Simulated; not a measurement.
# InSb3Os4: one candidate structure, part 3 of 3

Aim: relax InSb3Os4 from this start, VCu3S4 type (P-43m, No. 215), and see where it ends.

DFT PBE, scalar-relativistic, plane waves, PAW.

## 4. Full relaxation

Input file input.yaml:

```yaml
crystal:
  lattice:
    - [5.5101666985, 0.0, 0.0]
    - [0.0, 5.5101666985, 0.0]
    - [0.0, 0.0, 5.5101666985]
  atoms:
    - { symbol: In, position: [0.0, 0.0, 0.0] }
    - { symbol: Sb, position: [0.5, 0.0, 0.0] }
    - { symbol: Sb, position: [0.0, 0.5, 0.0] }
    - { symbol: Sb, position: [0.0, 0.0, 0.5] }
    - { symbol: Os, position: [0.3185081661, 0.3185081661, 0.3185081661] }
    - { symbol: Os, position: [0.3185081661, 0.6814918339, 0.6814918339] }
    - { symbol: Os, position: [0.6814918339, 0.6814918339, 0.3185081661] }
    - { symbol: Os, position: [0.6814918339, 0.3185081661, 0.6814918339] }
basis:
  ecutwfc: 420
kpoints:
  mp_grid: { grid: [8, 8, 8] }
hamiltonian:
  xc: pbe
scf:
  occupations: { method: gaussian, width: 0.1 }
output:
  forces: true
  stress: true
  eigenvalues: true
relax:
  adjacent_minimum: "off"
  f_tol: 0.01
  max_steps: 80
  cell: { stress_tol: 0.05 }
```

Command:

```
$ dft run input.yaml --threads 1 --pin off --max-ram 2560MiB --backend cpu --events-out ev --progress --plain --runs-dir out
```

Log:

```text
Warning: RAYON_NUM_THREADS=1 ignored (pool sized by the plan → 1); use --threads N
Engine: dft, aarch64-unknown-linux-gnu
Pseudopotentials: kind: paw
Pseudopotential: In, paw, valence charge 13, recommended cutoff 420 eV (normal), In.paw
Pseudopotential: Sb, paw, valence charge 15, recommended cutoff 420 eV (normal), Sb.paw
Pseudopotential: Os, paw, valence charge 16, recommended cutoff 420 eV (normal), Os.paw
Functional definition: PBE
  parameter kappa = 0.804
  parameter beta = 0.06672455060314922
  exchange = pbe_x(kappa = kappa, mu = beta*pi^2/3)
  correlation = pbe_c(beta = beta)
Crystal: 8 atoms, lattice volume = 167.299 Å³
Basis set: ecut = 420 eV, 3239 PW (Γ), exchange–correlation on 80×80×80 points (8 copies of the dense FFT grid, shifted against one another)
Bands: 74, of which v1, the nominal top of the filled ones, is band 61 counted from 1 (60 counted from 0)
Symmetry: 24 space group operations
Space group: P-43m (ITA 215), of the structure as read, at distance tolerance 5.5e-5 Å
k-points: 35 of 512 (time reversal used)
Non-local potential: In, projectors of the file, l = 0: 2, l = 1: 2, l = 2: 2, l = 3: 2
Non-local potential: Sb, projectors of the file, l = 0: 2, l = 1: 2, l = 2: 2, l = 3: 2
Non-local potential: Os, projectors of the file, l = 0: 3, l = 1: 2, l = 2: 2, l = 3: 1
PAW form: soft (Blöchl's): semilocal exchange-correlation on the pseudo side does not see the compensation charge
PAW one-centre angular grid: In, 590 points (default); XC on 64 Gauss nodes
PAW one-centre angular grid: Sb, 590 points (default); XC on 64 Gauss nodes
PAW one-centre angular grid: Os, 590 points (default); XC on 64 Gauss nodes
Initial density: superposition of atomic densities (neutral atoms: chi_scale 0, normalization atom), corrected by the library's trained network
Initial wavefunctions: pseudopotential atomic-orbital guess
Functional: x = pbe(κ = 0.804, μ = 0.2195149727645171), c = pbe(β = 0.06672455060314922)
SCF iter   1: F=—  HF=-70580.723269 eV  |F-HF|=—  |Δ(HF+E_count)|=         —  Δρ=6.07e-3  dr2=7.05e-2  ethr=1.77e-3  ⟨swp⟩=5.9  Hψ=9483  notcnv=0  defer=13
preconditioner: auto → Kerker (q_TF=auto, 2.588 Å⁻¹)  [metal: Δε(μ)=0.008 eV  Ē_g=8.306 eV  σ=0.100 eV  W_gap=0.04  n_scr=56 (ndim 8)  ℏωp=22.2 eV  f_vac=0.000  D(μ)=10.90/eV (n_scr^D=122)]
SCF iter   2: F=—  HF=-70580.718475 eV  |F-HF|=—  |Δ(HF+E_count)|=   4.79e-3  Δρ=3.48e-3  dr2=2.88e-2  ethr=5.78e-5  ⟨swp⟩=2.0  Hψ=3210  notcnv=0  defer=13
SCF iter   3: F=—  HF=-70580.715280 eV  |F-HF|=—  |Δ(HF+E_count)|=   3.20e-3  Δρ=5.01e-4  dr2=7.65e-4  ethr=2.36e-5  ⟨swp⟩=2.0  Hψ=3124  notcnv=0  defer=13
SCF iter   4: F=—  HF=-70580.715231 eV  |F-HF|=—  |Δ(HF+E_count)|=   4.95e-5  Δρ=1.82e-4  dr2=5.71e-5  ethr=6.27e-7  ⟨swp⟩=2.0  Hψ=3264  notcnv=0  defer=13
SCF iter   5: F=—  HF=-70580.715257 eV  |F-HF|=—  |Δ(HF+E_count)|=   2.61e-5  Δρ=4.63e-5  dr2=3.97e-6  ethr=4.68e-8  ⟨swp⟩=2.4  Hψ=3854  notcnv=0  defer=13
SCF iter   6: F=—  HF=-70580.715258 eV  |F-HF|=—  |Δ(HF+E_count)|=   1.40e-6  Δρ=1.38e-5  dr2=4.46e-7  ethr=3.26e-9  ⟨swp⟩=2.0  Hψ=3214  notcnv=0  defer=13
SCF iter   7: F=-70580.715258 eV  HF=-70580.715258 eV  |F-HF|=1.09e-9  |Δ(HF+E_count)|=   1.61e-7  Δρ=3.78e-6  dr2=3.02e-8  ethr=8.20e-11  ⟨swp⟩=9.1  Hψ=10263  notcnv=0
SCF 1 converged in 7 iterations: F = -70580.715258 eV  dr2 = 3.02e-8
relax step   1: F+E_penalty+E_count = -70580.71525822 eV  Δ(F+E_penalty+E_count) = +0.000e0 eV  max|allowed force component| = 1.224e-2 eV/Å  Δτ_max = 0.0000 Å  P = +0.292 GPa  Ω = 167.299 Å³  (7 SCF iters, dr2 threshold 1.00e-7 eV, accepted)
Crystal: 8 atoms, lattice volume = 168.308 Å³
Basis set: ecut = 420 eV, 3287 PW (Γ), exchange–correlation on 80×80×80 points (8 copies of the dense FFT grid, shifted against one another)
Initial density: handed on by an earlier stage of this run
Initial wavefunctions: those handed on with the density
iter 1 solved again at ethr=3.32e-7 eV; its pass at ethr=3.10e-3 eV (dr2=4.05e-4 eV) is discarded
SCF iter   1: F=—  HF=-70580.714230 eV  |F-HF|=—  |Δ(HF+E_count)|=         —  Δρ=4.00e-4  dr2=3.99e-4  ethr=3.32e-7  ⟨swp⟩=2.0  Hψ=10713  notcnv=0
preconditioner: auto → Kerker (q_TF=auto, 2.586 Å⁻¹)  [metal: Δε(μ)=0.007 eV  Ē_g=8.274 eV  σ=0.100 eV  W_gap=0.04  n_scr=56 (ndim 8)  ℏωp=22.2 eV  f_vac=0.000  D(μ)=11.02/eV (n_scr^D=122)]
SCF iter   2: F=—  HF=-70580.714175 eV  |F-HF|=—  |Δ(HF+E_count)|=   5.57e-5  Δρ=2.39e-4  dr2=1.53e-4  ethr=3.27e-7  ⟨swp⟩=1.0  Hψ=2590  notcnv=0
SCF iter   3: F=—  HF=-70580.714135 eV  |F-HF|=—  |Δ(HF+E_count)|=   4.00e-5  Δρ=4.38e-5  dr2=4.39e-6  ethr=1.25e-7  ⟨swp⟩=2.0  Hψ=3439  notcnv=0
SCF iter   4: F=—  HF=-70580.714135 eV  |F-HF|=—  |Δ(HF+E_count)|=   4.18e-7  Δρ=1.27e-5  dr2=4.55e-7  ethr=3.60e-9  ⟨swp⟩=2.7  Hψ=4057  notcnv=0
iter 5 did not close the SCF: its close was put off for the readings that it lacked (scf_convergence_deferred on its scf_iter line)
SCF iter   5: F=-70580.714135 eV  HF=-70580.714135 eV  |F-HF|=6.97e-9  |Δ(HF+E_count)|=   1.01e-7  Δρ=4.07e-6  dr2=3.10e-8  ethr=3.73e-10  ⟨swp⟩=2.0  Hψ=3538  notcnv=0
SCF iter   6: F=-70580.714135 eV  HF=-70580.714135 eV  |F-HF|=3.20e-10  |Δ(HF+E_count)|=   1.06e-8  Δρ=1.12e-6  dr2=2.95e-9  ethr=2.54e-11  ⟨swp⟩=2.0  Hψ=6679  notcnv=0
SCF 2 converged in 6 iterations: F = -70580.714135 eV  dr2 = 2.95e-9
relax step   2: F+E_penalty+E_count = -70580.71413521 eV  Δ(F+E_penalty+E_count) = +1.123e-3 eV  max|allowed force component| = 5.163e-3 eV/Å  Δτ_max = 0.0017 Å  P = -0.551 GPa  Ω = 168.308 Å³  energy of the carried Pulay correction = -3.919e-4 eV  (6 SCF iters, dr2 threshold 2.13e-7 eV, rejected (line search))
Crystal: 8 atoms, lattice volume = 167.662 Å³
iter 1 solved again at ethr=9.19e-8 eV; its pass at ethr=3.10e-3 eV (dr2=1.12e-4 eV) is discarded
SCF iter   1: F=—  HF=-70580.715562 eV  |F-HF|=—  |Δ(HF+E_count)|=         —  Δρ=1.97e-4  dr2=1.04e-4  ethr=9.19e-8  ⟨swp⟩=3.3  Hψ=11271  notcnv=0
preconditioner: auto → Kerker (q_TF=auto, 2.587 Å⁻¹)  [metal: Δε(μ)=0.008 eV  Ē_g=8.297 eV  σ=0.100 eV  W_gap=0.05  n_scr=56 (ndim 8)  ℏωp=22.2 eV  f_vac=0.000  D(μ)=10.92/eV (n_scr^D=122)]
SCF iter   2: F=—  HF=-70580.715568 eV  |F-HF|=—  |Δ(HF+E_count)|=   5.52e-6  Δρ=1.22e-4  dr2=4.25e-5  ethr=8.56e-8  ⟨swp⟩=1.0  Hψ=2590  notcnv=0
SCF iter   3: F=—  HF=-70580.715550 eV  |F-HF|=—  |Δ(HF+E_count)|=   1.77e-5  Δρ=2.28e-5  dr2=1.37e-6  ethr=3.48e-8  ⟨swp⟩=2.0  Hψ=3320  notcnv=0
SCF iter   4: F=—  HF=-70580.715515 eV  |F-HF|=—  |Δ(HF+E_count)|=   3.46e-5  Δρ=6.47e-6  dr2=1.09e-7  ethr=1.13e-9  ⟨swp⟩=2.0  Hψ=3315  notcnv=0
SCF iter   5: F=—  HF=-70580.715515 eV  |F-HF|=—  |Δ(HF+E_count)|=   2.99e-8  Δρ=2.13e-6  dr2=8.72e-9  ethr=8.92e-11  ⟨swp⟩=2.0  Hψ=3599  notcnv=0
SCF iter   6: F=—  HF=-70580.715515 eV  |F-HF|=—  |Δ(HF+E_count)|=   3.35e-9  Δρ=5.75e-7  dr2=9.40e-10  ethr=7.15e-12  ⟨swp⟩=2.0  Hψ=3450  notcnv=0
SCF iter   7: F=-70580.715515 eV  HF=-70580.715515 eV  |F-HF|=1.46e-11  |Δ(HF+E_count)|=  1.02e-10  Δρ=1.42e-7  dr2=5.01e-11  ethr=1.00e-12  ⟨swp⟩=3.1  Hψ=9341  notcnv=0
SCF 3 converged in 7 iterations: F = -70580.715515 eV  dr2 = 5.01e-11
relax step   3: F+E_penalty+E_count = -70580.71551519 eV  Δ(F+E_penalty+E_count) = -2.570e-4 eV  max|allowed force component| = 6.359e-3 eV/Å  Δτ_max = 0.0013 Å  P = -0.015 GPa  Ω = 167.662 Å³  energy of the carried Pulay correction = -1.413e-4 eV  (7 SCF iters, accepted)
Initial wavefunctions: pseudopotential atomic-orbital guess (no wavefunctions were taken with the density)
iter 1 solved again at ethr=1.06e-7 eV; its pass at ethr=3.10e-3 eV (dr2=1.30e-4 eV) is discarded
SCF iter   1: F=—  HF=-70580.715687 eV  |F-HF|=—  |Δ(HF+E_count)|=         —  Δρ=4.37e-6  dr2=5.58e-9  ethr=1.06e-7  ⟨swp⟩=3.7  Hψ=15893  notcnv=0
eigensolver tolerance schedule: the retry pair's looser diagonalisation over-reported the residual by 23258.54 of it (diagonalisation noise at 3.94 of the residual, at the tolerance the schedule requests for it); recorded, not acted on — ethr = c·dr2/N_el stays at c = 1.0e-1
preconditioner: auto → Kerker (q_TF=auto, 2.587 Å⁻¹)  [metal: Δε(μ)=0.008 eV  Ē_g=8.297 eV  σ=0.100 eV  W_gap=0.05  n_scr=56 (ndim 8)  ℏωp=22.2 eV  f_vac=0.000  D(μ)=10.93/eV (n_scr^D=122)]
SCF iter   2: F=—  HF=-70580.715659 eV  |F-HF|=—  |Δ(HF+E_count)|=   2.78e-5  Δρ=2.25e-6  dr2=1.28e-9  ethr=4.57e-12  ⟨swp⟩=3.3  Hψ=6757  notcnv=0
SCF iter   3: F=—  HF=-70580.715659 eV  |F-HF|=—  |Δ(HF+E_count)|=  9.02e-10  Δρ=4.28e-7  dr2=9.93e-11  ethr=1.05e-12  ⟨swp⟩=2.0  Hψ=4116  notcnv=0
iter 4 did not close the SCF: its close was put off for the readings that it lacked (scf_convergence_deferred on its scf_iter line)
SCF iter   4: F=-70580.715659 eV  HF=-70580.715659 eV  |F-HF|=2.91e-11  |Δ(HF+E_count)|=    0.00e0  Δρ=7.17e-8  dr2=9.40e-12  ethr=1.00e-12  ⟨swp⟩=1.0  Hψ=2590  notcnv=0
iter 5 did not close the SCF: its close was put off for the readings that it lacked (scf_convergence_deferred on its scf_iter line)
SCF iter   5: F=-70580.715659 eV  HF=-70580.715659 eV  |F-HF|=1.46e-11  |Δ(HF+E_count)|=  1.46e-11  Δρ=2.35e-8  dr2=1.57e-12  ethr=1.00e-12  ⟨swp⟩=1.0  Hψ=2590  notcnv=0
iter 6 did not close the SCF: its close was put off for the readings that it lacked (scf_convergence_deferred on its scf_iter line)
SCF iter   6: F=-70580.715659 eV  HF=-70580.715659 eV  |F-HF|=1.46e-11  |Δ(HF+E_count)|=    0.00e0  Δρ=6.23e-9  dr2=9.02e-14  ethr=1.00e-12  ⟨swp⟩=1.0  Hψ=2590  notcnv=0
iter 7 did not close the SCF: its close was put off for the readings that it lacked (scf_convergence_deferred on its scf_iter line)
SCF iter   7: F=-70580.715659 eV  HF=-70580.715659 eV  |F-HF|=1.46e-11  |Δ(HF+E_count)|=  1.46e-11  Δρ=2.05e-9  dr2=1.14e-14  ethr=1.00e-12  ⟨swp⟩=1.0  Hψ=2590  notcnv=0
SCF iter   8: F=-70580.715659 eV  HF=-70580.715659 eV  |F-HF|=1.46e-11  |Δ(HF+E_count)|=  1.46e-11  Δρ=5.97e-10  dr2=1.45e-15  ethr=1.00e-12  ⟨swp⟩=1.2  Hψ=5410  notcnv=0
SCF 4 converged in 8 iterations: F = -70580.715659 eV  dr2 = 1.45e-15
relax step   4: F+E_penalty+E_count = -70580.71565922 eV  Δ(F+E_penalty+E_count) = -1.440e-4 eV  max|allowed force component| = 6.355e-3 eV/Å  Δτ_max = 0.0000 Å  P = -0.016 GPa  Ω = 167.662 Å³  stress off target by 1.55e-2 GPa  SCF on the basis re-selected at this cell (its energy is not comparable with the rows above)  (8 SCF iters)
basis re-selected at this cell: Δ(F+E_penalty+E_count) = -1.440e-4 eV, ΔP = -0.001 GPa vs the last step (what re-selecting the basis moved, of the pressure what is left beyond the Pulay correction that the steps carried, after the strain that the cell walked since its last selection, with what the two solves' SCF thresholds leave and, on support functions, any second-order correction that the steps lacked; it is no measure of the basis error at this ecutwfc). This SCF's stress stands 1.55e-2 GPa from its target on what of the cell is left free (relax.cell.stress_tol is 5.00e-2 GPa) and its largest allowed force component is 6.35e-3 eV/Å (relax.f_tol is 1.00e-2 eV/Å): within both
SCF converged after 8 iterations
Free energy (F): -70580.715659 eV
Harris-Foulkes:  -70580.715659 eV  (|F-HF|=1.46e-11)
Internal energy: -70580.661012 eV  (E = F + TS)
E sigma→0 (E₀):  -70580.688336 eV
Entropy (-TS):   -0.054647 eV (-6.831 meV/atom)
Fermi energy:    15.117753 eV
--- Per-component energies (eV) ---
  E_band       = -1108.374097
  E_kinetic    = 3123.665826
  E_local      = -10238.291569  (includes V_loc(G=0)·N_el)
  E_nonlocal   = 1454.554508
  E_hartree    = 4356.529389
  E_xc         = -1693.961153
  E_vxc        = -1519.811081  (∫ρ·V_xc dr)
  E_paw        = -53938.053419  (= ΣΔE_a)
  E_vpaw       = -2641.550296  (= ΣTr[D̂ρ^β])
  E_aug_tail   = -0.000261  (compensation charges beyond the density's cutoff)
  E_ewald      = -13645.104333
  E_smearing   = -0.054647  (= −TS)
  E_closure    = 0.000000  (closes the sum)
  Σ components = -70580.715659   (vs F -70580.715659, Δ=0.00e0)
--- Forces (eV/Å), atoms counted from 1 ---
  atom   1  In    -0.00000000    -0.00000000     0.00000000
  atom   2  Sb     0.00000000     0.00000000    -0.00000000
  atom   3  Sb     0.00000000    -0.00000000    -0.00000000
  atom   4  Sb     0.00000000     0.00000000    -0.00000000
  atom   5  Os     0.00635455     0.00635455     0.00635455
  atom   6  Os     0.00635455    -0.00635455    -0.00635455
  atom   7  Os    -0.00635455    -0.00635455     0.00635455
  atom   8  Os    -0.00635455     0.00635455    -0.00635455
  max |Σ_I F_I| component: 2.45e-16 eV/Å
--- Stress (GPa, compression-positive) ---
       -0.015516      -0.000000       0.000000
       -0.000000      -0.015516      -0.000000
        0.000000      -0.000000      -0.015516
  P = ⅓ Tr σ = -0.0155 GPa (-0.155 kbar)
--- Band table (eV; the first three rows and the last of 35) ---
  k-point 0: bands = ["-70.1620", "-70.1439", "-70.1439", "-70.1439", "-29.9154", "-29.7077", "-29.7077", "-29.7077", "-29.5931", "-29.5931", "-29.5337", "-29.5337", "-29.5337", "-29.4936", "-29.4936", "-29.4936", "-14.0268", "-14.0119", "-14.0119", "-13.9537", "-13.9537", "-13.9537", "-13.9295", "-13.9295", "-13.9295", "-13.8312", "-13.8312", "-13.8312", "-13.7972", "-13.7972", "-13.7847", "-0.3397", "-0.3397", "-0.1001", "-0.1001", "-0.1001", "2.8126", "6.1118", "6.1118", "9.1612", "9.1612", "9.1612", "10.7695", "11.2265", "12.2099", "12.2099", "12.2099", "12.2400", "12.2400", "12.2400", "13.1221", "13.1221", "13.1221", "13.1508", "13.1508", "14.4668", "14.4668", "14.4668", "14.6894", "14.6894", "15.1351", "15.1351", "15.1351", "15.9016", "15.9736", "15.9736", "15.9736", "18.7722", "18.7722", "18.7722", "20.2360", "20.2360", "20.2360", "20.6596"]
  k-point 1: bands = ["-70.1620", "-70.1439", "-70.1439", "-70.1439", "-29.9153", "-29.7078", "-29.7077", "-29.7077", "-29.5928", "-29.5925", "-29.5343", "-29.5338", "-29.5338", "-29.4938", "-29.4935", "-29.4935", "-14.0260", "-14.0119", "-14.0118", "-13.9537", "-13.9527", "-13.9527", "-13.9304", "-13.9304", "-13.9295", "-13.8312", "-13.8311", "-13.8311", "-13.7972", "-13.7968", "-13.7851", "-0.3396", "-0.3363", "-0.1016", "-0.1016", "-0.1003", "2.8798", "5.9045", "6.1167", "9.1494", "9.2295", "9.2295", "10.8547", "11.3536", "12.0108", "12.0108", "12.0538", "12.1228", "12.2884", "12.2884", "13.0325", "13.0805", "13.0805", "13.1604", "13.2738", "14.5240", "14.5240", "14.5366", "14.7341", "14.8236", "15.1171", "15.1171", "15.1445", "15.6861", "16.1286", "16.1286", "16.6017", "18.5189", "18.5431", "18.5431", "20.1544", "20.4202", "20.5308", "20.5308"]
  k-point 2: bands = ["-70.1619", "-70.1439", "-70.1439", "-70.1439", "-29.9151", "-29.7079", "-29.7078", "-29.7078", "-29.5922", "-29.5910", "-29.5359", "-29.5339", "-29.5339", "-29.4945", "-29.4932", "-29.4932", "-14.0242", "-14.0119", "-14.0114", "-13.9537", "-13.9501", "-13.9501", "-13.9329", "-13.9329", "-13.9295", "-13.8312", "-13.8311", "-13.8311", "-13.7972", "-13.7956", "-13.7862", "-0.3395", "-0.3281", "-0.1051", "-0.1051", "-0.1006", "3.0748", "5.4059", "6.1284", "9.2287", "9.4210", "9.4210", "10.7086", "11.6946", "11.7584", "11.7584", "11.7965", "11.9415", "12.0336", "12.0336", "12.9119", "13.1749", "13.1749", "13.1761", "13.5432", "14.5724", "14.6158", "14.6158", "15.0165", "15.0760", "15.0848", "15.0848", "15.3084", "15.6956", "16.4772", "16.4772", "17.5558", "18.0256", "18.1408", "18.1408", "19.8014", "20.0211", "20.8542", "20.8542"]
  k-point 34: bands = ["-70.1618", "-70.1439", "-70.1439", "-70.1439", "-29.9149", "-29.7098", "-29.7098", "-29.7098", "-29.5861", "-29.5861", "-29.5383", "-29.5383", "-29.5383", "-29.4917", "-29.4917", "-29.4917", "-14.0113", "-14.0113", "-14.0113", "-13.9421", "-13.9421", "-13.9421", "-13.9399", "-13.9399", "-13.9399", "-13.8361", "-13.8289", "-13.8289", "-13.7925", "-13.7925", "-13.7925", "-0.3012", "-0.3012", "-0.1202", "-0.1202", "-0.1202", "4.8390", "4.8390", "4.8390", "6.1101", "10.3308", "10.3308", "10.3308", "10.9401", "12.3684", "12.3684", "12.8189", "12.8189", "12.8189", "12.8286", "12.8286", "12.8286", "13.5478", "13.5478", "13.5478", "13.6543", "14.4583", "14.4583", "14.4583", "14.6656", "14.6656", "14.6656", "14.9156", "14.9156", "17.2449", "17.2449", "18.9128", "18.9128", "18.9128", "19.9757", "19.9757", "19.9757", "20.0545", "21.1601"]
--- Relaxed structure (3 steps of the walk, 2 accepted, 1 SCFs on fresh bases) ---
  F+E_penalty+E_count = -70580.71565922 eV   max|allowed force component| = 6.355e-3 eV/Å   (the final SCF, on the basis selected at the relaxed cell)
  cell:  # Å, volume = 167.6620 Å³
    - [5.5141458970591035, -1.2839532962581572e-34, 3.5308715647099323e-34]
    - [-1.2839532962581572e-34, 5.5141458970591035, -1.5407439555097887e-33]
    - [3.5308715647099323e-34, -1.5407439555097887e-33, 5.5141458970591035]
  atoms:
    - { symbol: In, position: [9.838197570145215e-21, -7.378648177608534e-21, 4.919098785072416e-21] }
    - { symbol: Sb, position: [0.5, -7.378648177608558e-21, 4.9190987850723504e-21] }
    - { symbol: Sb, position: [9.838197570145057e-21, 0.5, 4.9190987850723986e-21] }
    - { symbol: Sb, position: [9.838197570145104e-21, -7.378648177608551e-21, 0.5] }
    - { symbol: Os, position: [0.3186476569831225, 0.3186476569831225, 0.3186476569831225] }
    - { symbol: Os, position: [0.3186476569831225, 0.6813523430168776, 0.6813523430168776] }
    - { symbol: Os, position: [0.6813523430168776, 0.6813523430168776, 0.3186476569831225] }
    - { symbol: Os, position: [0.6813523430168776, 0.3186476569831225, 0.6813523430168776] }
```

It took 3.4 min on 1 thread of Arm Neoverse V1, shared host; peak memory 0.61 GiB.

Relaxation path:

```csv
step,energy from step 1 (eV/cell),largest force component (eV/Å),pressure (GPa),volume (Å³)
1,0.0000,0.0122,0.29,167.30
2,0.0011,0.0052,-0.55,168.31
3,-0.0003,0.0064,-0.01,167.66
4,-0.0004,0.0064,-0.02,167.66
```

Step 1 is the start. Step 4 repeats the geometry before it on a plane-wave basis chosen anew for that cell, so its energy need not be comparable with the rows above. Step 2 was tried and not accepted.

|  | before | after | change |
| --- | --- | --- | --- |
| a (Å) | 5.510 | 5.514 | +0.1 % |
| b (Å) | 5.510 | 5.514 | +0.1 % |
| c (Å) | 5.510 | 5.514 | +0.1 % |
| volume (Å³/atom) | 20.91 | 20.96 | +0.2 % |
| shortest distance (Å) | 2.676 | 2.679 | +0.1 % |
| space group (0.01 Å) | P-43m | P-43m | same |

Forces and stress were held to the start's 24 operations: a distortion of lower symmetry was not tested.

## 5. Changed: xc lda

Input file input.yaml:

```yaml
crystal:
  lattice:
    - [5.5141458971, 0.0, 0.0]
    - [0.0, 5.5141458971, 0.0]
    - [0.0, 0.0, 5.5141458971]
  atoms:
    - { symbol: In, position: [0.0, 0.0, 0.0] }
    - { symbol: Sb, position: [0.5, 0.0, 0.0] }
    - { symbol: Sb, position: [0.0, 0.5, 0.0] }
    - { symbol: Sb, position: [0.0, 0.0, 0.5] }
    - { symbol: Os, position: [0.318647657, 0.318647657, 0.318647657] }
    - { symbol: Os, position: [0.318647657, 0.681352343, 0.681352343] }
    - { symbol: Os, position: [0.681352343, 0.681352343, 0.318647657] }
    - { symbol: Os, position: [0.681352343, 0.318647657, 0.681352343] }
basis:
  ecutwfc: 420
kpoints:
  mp_grid: { grid: [8, 8, 8] }
hamiltonian:
  xc: lda
scf:
  occupations: { method: gaussian, width: 0.1 }
output:
  forces: true
  eigenvalues: true
  stress: true
```

Command:

```
$ dft run input.yaml --threads 1 --pin off --max-ram 2560MiB --backend cpu --events-out ev --progress --plain --runs-dir out
```

Log (excerpt; [...] marks lines left out):

```text
Warning: RAYON_NUM_THREADS=1 ignored (pool sized by the plan → 1); use --threads N
[...]
[... 4 set-up lines as earlier in the session ...]
Functional definition: SPW92
[...]
Crystal: 8 atoms, lattice volume = 167.662 Å³
[...]
  atom   5  Os     0.06127666     0.06127666     0.06127666
  atom   6  Os     0.06127666    -0.06127666    -0.06127666
  atom   7  Os    -0.06127666    -0.06127666     0.06127666
  atom   8  Os    -0.06127666     0.06127666    -0.06127666
[...]
--- Stress (GPa, compression-positive) ---
       -8.362610      -0.000000       0.000000
       -0.000000      -8.362610      -0.000000
       -0.000000      -0.000000      -8.362610
  P = ⅓ Tr σ = -8.3626 GPa (-83.626 kbar)
--- Band table (eV; the first three rows and the last of 35) ---
[...]
```

It took 40 s on 1 thread of Arm Neoverse V1, shared host; peak memory 0.58 GiB.

```
    run     ending   energy change  pressure (GPa)  gap (eV)  force (eV/Å)  cycles     time
 step 4  converged               -             0.0      0.00          0.01       -  3.4 min
variant  converged  not comparable            -8.4      0.00          0.11       7     40 s
```

Total energies don't compare across a change of functional; the pressure goes from 0.0 to -8.4 GPa and the largest force goes from 0.01 to 0.11 eV/Å. At this fixed cell a lower pressure means that this functional prefers a smaller volume than the reference.

## 6. Results

This closing draws on all 3 parts. Changes of volume or cell count from the first structure of part 1.

Formation energies count from the elements, computed with the same settings in runs not shown here.

| quantity | value |
| --- | --- |
| cell | a = 5.514 Å, b = 5.514 Å, c = 5.514 Å, α = 90.00°, β = 90.00°, γ = 90.00° |
| space group | P-43m (No. 215) |
| volume | 20.96 Å³/atom |
| gap on the mesh | none (metal) |
| formation energy from the elements | +1.101 eV/atom |

In words: The space group stayed P-43m, and from the first guess the volume went from 23.14 to 20.96 Å³/atom. The formation energy of +1.10 eV/atom is positive, so the elements lie lower than this structure; another structure of the compound can lie lower. Spin-orbit coupling is left out for Os, Sb.
